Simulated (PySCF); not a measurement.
**C2H5GeN (SMILES C1=[N][GeH2][CH2]1) at 5 levels**

We compute a comparison of 5 runs (HF/STO-3G, HF/3-21G, B3LYP/6-31G*, B2PLYP/def2-SVP, SCS-MP2/def2-SVP) of C2H5GeN. The job is set up through a Python script.

Program for the calculation: PySCF 2.14.0.

1 further run of the same task is left out (set aside as unsound or not needed).

**1. The system as given**

The species is C2H5GeN (9 atoms), meant as a singlet with charge 0. SMILES: `C1=[N][GeH2][CH2]1`. Geometry: relaxed at PBE0-D4/def2-TZVP.

Bond lengths: C1–N2 1.278 Å, N2–Ge3 1.910 Å, C1–C4 1.512 Å, Ge3–C4 1.983 Å, C1–H5 1.098 Å, Ge3–H6 1.538 Å, Ge3–H7 1.538 Å, C4–H8 1.092 Å, C4–H9 1.092 Å. Some angles: C1–N2–Ge3 89.9°, N2–C1–C4 114.8°, N2–Ge3–C4 74.4°, C1–C4–Ge3 80.9°, N2–C1–H5 121.7°, C4–C1–H5 123.5°, N2–Ge3–H6 115.0°, N2–Ge3–H7 115.0°, C4–Ge3–H6 118.6°, C4–Ge3–H7 118.6°.

**2. A single-point energy at HF/STO-3G (run 1)**

File calc.py:

```python
# C1=[N][GeH2][CH2]1
from pyscf import gto

mol = gto.M(
    atom=[
    ('C', (-0.186800, -0.549700, -1.075100)),
    ('N', (1.035900, -0.182500, -1.141500)),
    ('Ge', (0.903900, 0.560600, 0.613000)),
    ('C', (-0.885400, -0.197100, 0.218500)),
    ('H', (-0.675600, -1.079500, -1.903400)),
    ('H', (1.056500, 2.089100, 0.684100)),
    ('H', (1.776000, -0.127000, 1.676700)),
    ('H', (-1.720500, 0.497400, 0.107000)),
    ('H', (-1.215600, -1.057700, 0.803700)),
],
    spin=0,
    verbose=3,
    charge=0,
    max_memory=1860,
    basis='sto-3g',
)

mf = mol.RHF()
mf.conv_tol = 1e-10
mf.kernel()
if not mf.converged:
    mf = mf.newton().run(mf.mo_coeff, mf.mo_occ)

energy = mf.e_tot
print('E(%s) = %.9f' % ('HF', energy))
```

Launch:

```
OMP_NUM_THREADS=1 python calc.py
```

Log:

```text
converged SCF energy = -2183.17875978495
E(HF) = -2183.178759785
```

It took 1.1 s on 1 thread of Intel Xeon Platinum 8259CL at 2.50GHz (Skylake/Cascade Lake), shared host; peak memory 0.12 GiB.

**3. A single-point energy at HF/3-21G (run 2)**

File input.py:

```python
# C1=[N][GeH2][CH2]1
from pyscf import gto

mol = gto.M(
    atom='''
C   -0.186800  -0.549700  -1.075100
N    1.035900  -0.182500  -1.141500
Ge   0.903900   0.560600   0.613000
C   -0.885400  -0.197100   0.218500
H   -0.675600  -1.079500  -1.903400
H    1.056500   2.089100   0.684100
H    1.776000  -0.127000   1.676700
H   -1.720500   0.497400   0.107000
H   -1.215600  -1.057700   0.803700
''',
    basis='3-21g',
    verbose=3,
    charge=0,
    spin=0,
    max_memory=1860,
)

hf = mol.RHF()
hf.conv_tol = 1e-10
hf.kernel()
if not hf.converged:
    hf = hf.newton().run(hf.mo_coeff, hf.mo_occ)

e_tot = hf.e_tot
print(f'total energy: {e_tot:.8f} hartree')
```

Launch:

```
OMP_NUM_THREADS=1 python input.py
```

Log:

```text
converged SCF energy = -2197.64091393243
total energy: -2197.64091393 hartree
```

Wall time 1.2 s (1 thread of Intel Xeon Platinum 8259CL at 2.50GHz (Skylake/Cascade Lake), shared host); peak memory 0.13 GiB.

**4. The energy at B3LYP/6-31G(d) (spherical functions) (run 3)**

File input.xyz:

```xyz
9

C     -0.186800    -0.549700    -1.075100
N      1.035900    -0.182500    -1.141500
Ge     0.903900     0.560600     0.613000
C     -0.885400    -0.197100     0.218500
H     -0.675600    -1.079500    -1.903400
H      1.056500     2.089100     0.684100
H      1.776000    -0.127000     1.676700
H     -1.720500     0.497400     0.107000
H     -1.215600    -1.057700     0.803700
```

File input.py:

```python
from pyscf import gto, dft

system = gto.Mole()
system.atom = 'input.xyz'
system.basis = '6-31g*'
system.spin = 0
system.max_memory = 1860
system.verbose = 3
system.build()

mf = dft.RKS(system)
mf.xc = 'b3lyp'
mf.grids.level = 5
mf.conv_tol = 1e-10
mf.kernel()
if not mf.converged:
    mf = mf.newton().run(mf.mo_coeff, mf.mo_occ)

energy = mf.e_tot
print(f'total energy: {energy:.8f} hartree')
```

Launch:

```
OMP_NUM_THREADS=1 python input.py
```

Log:

```text
converged SCF energy = -2210.67697594871
total energy: -2210.67697595 hartree
```

It took 22 s on 1 thread of Intel Xeon Platinum 8259CL at 2.50GHz (Skylake/Cascade Lake), shared host; peak memory 0.44 GiB.

Run 4 isn't shown in full; the table further down has it.

**5. The energy at SCS-MP2/def2-SVP (run 5)**

File run.py:

```python
from pyscf import gto, scf, mp

mol = gto.M(
    atom='''
C     -0.186800    -0.549700    -1.075100
N      1.035900    -0.182500    -1.141500
Ge     0.903900     0.560600     0.613000
C     -0.885400    -0.197100     0.218500
H     -0.675600    -1.079500    -1.903400
H      1.056500     2.089100     0.684100
H      1.776000    -0.127000     1.676700
H     -1.720500     0.497400     0.107000
H     -1.215600    -1.057700     0.803700
''',
    max_memory=1860,
    verbose=4,
    basis='def2-svp',
    spin=0,
)

myscf = scf.RHF(mol)
myscf.conv_tol = 1e-10
myscf.kernel()
if not myscf.converged:
    myscf = myscf.newton().run(myscf.mo_coeff, myscf.mo_occ)

pt = mp.MP2(myscf, frozen=12).run()
energy = myscf.e_tot + 1.2 * pt.e_corr_os + pt.e_corr_ss / 3
print('E(%s) = %.9f' % ('SCS-MP2', energy))
```

Launch:

```
OMP_NUM_THREADS=1 python run.py
```

Log:

```text
PySCF version 2.14.0

[... 67 lines left out ...]
converged SCF energy = -2208.04367581672
[... 1 line left out ...]
******** <class 'pyscf.mp.mp2.RMP2'> ********
nocc = 16, nmo = 87
frozen orbitals 12
E(RMP2) = -2208.70244861456  E_corr = -0.6587727978433
E(SCS-RMP2) = -2208.68242329087  E_corr = -0.638747474145358
E_corr(same-spin) = -0.175130634538387
E_corr(oppo-spin) = -0.483642163304913
E(SCS-MP2) = -2208.682423291
```

Wall time 3.6 s (1 thread of Intel Xeon Platinum 8259CL at 2.50GHz (Skylake/Cascade Lake), shared host); peak memory 0.26 GiB.

**6. The series**

```tsv
run	level	integration grid	frozen core orbitals	energy (Eh)	dipole moment (D) of the reference	HOMO energy (eV)	LUMO energy (eV)	wall time
1	HF/STO-3G	–	–	-2183.178760	2.37	-7.86	8.57	1.1 s
2	HF/3-21G	–	–	-2197.640914	2.90	-10.05	3.46	1.2 s
3	B3LYP/6-31G* (spherical functions)	5	–	-2210.676976	2.46	-6.51	-0.12	22 s
4	B2PLYP/def2-SVP	5	12	-2210.036802	2.52	-8.14	1.38	27 s
5	SCS-MP2/def2-SVP	–	12	-2208.682423	2.71	-10.35	3.38	3.6 s
```

**7. Summary of results**

| quantity | value |
| --- | --- |
| run 5: total energy | -2208.68242 Eh |
| run 5: dipole moment (Hartree–Fock density) | 2.71 D |
| run 5: HOMO energy (Hartree–Fock orbitals) | -10.35 eV |
| run 5: LUMO energy (Hartree–Fock orbitals) | 3.38 eV |
| run 5: HOMO–LUMO gap (Hartree–Fock orbitals) | 13.73 eV |
| run 5: correlation energy (12 core orbitals frozen) | -638.7 mEh |

What this shows: Over runs 1, 2, 3, 4 the dipole moment (its size) runs from 2.37 D (HF/STO-3G) to 2.90 D (HF/3-21G). Over runs 1, 2, 3, 4 the HOMO–LUMO gap runs from 6.40 eV (B3LYP/6-31G*) to 16.43 eV (HF/STO-3G). The two ends differ in method and basis. Totals of different functionals can't be ranked against each other. In run 1 the basis is minimal, so the values are rough. All runs together took 55 s, the longest 27 s.
